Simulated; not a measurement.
Debugging energies of removing a hydrogen of CH₅B₂N, SMILES NB1BC1 (unnamed code's Python interface).

`bde.py`
```python
'''X-H bond energies of CH5B2N without relaxation.'''

import logging
import sys

import dft as az

logging.basicConfig(stream=sys.stdout, format='[%(levelname)s] %(message)s')
log = logging.getLogger('run')
log.setLevel(logging.INFO)


def single_point(molecule, charge=0, unpaired=0):
    calc = (
        molecule.calculation()
        .basis(gaussian='def2-SVPX')
        .functional('cam_b3lyp')
    )
    if charge:
        calc = calc.charge(charge)
    if unpaired:
        calc = calc.spin('collinear', total=unpaired)
    report = calc.run().report
    if report['published_state_doubts']:
        print('  doubts:', report['published_state_doubts'])
    return report['free_energy_ev']

GEOMETRY = '''
N    -0.38250    1.52870   -0.93040
B     0.05940    0.38750   -0.12850
B     1.25490   -0.78090    0.27290
C    -0.11490   -0.85640    0.72710
H    -0.84230    1.17560   -1.83570
H    -1.21670    2.01750   -0.40460
H     2.40660   -1.22350    0.21770
H    -0.72900   -1.64670    0.21300
H    -0.34690   -0.64800    1.85140
'''

def without(molecule, index):
    rest = az.Crystal.molecule()
    for i, site in enumerate(molecule.cartesian_sites):
        if i != index:
            rest = rest.atom(site.symbol, site.position_ang)
    return rest


def main() -> None:
    molecule = az.Crystal.molecule()
    for line in GEOMETRY.strip().splitlines():
        symbol, *xyz = line.split()
        molecule = molecule.atom(symbol, [float(v) for v in xyz])

    whole = single_point(molecule, 0)
    hydrogen = single_point(az.Crystal.molecule().atom('H', (0, 0, 0)), 0, 1)
    log.info(f'E(molecule) = {whole:.5f} eV, E(H) = {hydrogen:.5f} eV')
    for index in [5, 6, 8]:
        radical = single_point(without(molecule, index), 0, 1)
        log.info(f'H{index}: homolysis {23.060548 * (radical + hydrogen - whole):.1f} kcal/mol')


if __name__ == '__main__':
    main()
```

```console
$ python bde.py
Traceback (most recent call last):
  File "bde.py", line 63, in <module>
    main()
    ~~~~^^
  File "bde.py", line 54, in main
    whole = single_point(molecule, 0)
  File "bde.py", line 23, in single_point
    report = calc.run().report
             ~~~~~~~~^^
  ...
dft.GaussianBasisError: pseudopotentials/gaussian/def2-svpx.bse can't be read: No such file or directory (os error 2)
```
(Library frames cut from the traceback.)

Find the fault and give the corrected script.

The fault: the library has no basis set of that name. The correction:

```diff
--- before
+++ after
@@ -15,3 +15,3 @@
         molecule.calculation()
-        .basis(gaussian='def2-SVPX')
+        .basis(gaussian='def2-SVP')
         .functional('cam_b3lyp')
```

After the fix:

```console
$ python bde.py
[INFO] E(molecule) = -3952.53474 eV, E(H) = -13.54842 eV
[INFO] H5: homolysis 82.2 kcal/mol
[INFO] H6: homolysis 99.5 kcal/mol
[INFO] H8: homolysis 56.2 kcal/mol
```

Total energies depend on the basis set; only differences at equal settings carry meaning. The geometry is a force-field or estimated start, not a minimum of this method, and the basis set is short of its limit. All parts are taken at fixed geometry, without zero-point energy. The expectation value of S² is noticeably off S(S+1) in at least one run, so that state is spin-contaminated. Run time: 25 s on 1 thread of Arm Neoverse V1, with other jobs on the host, peak memory 0.28 GiB.
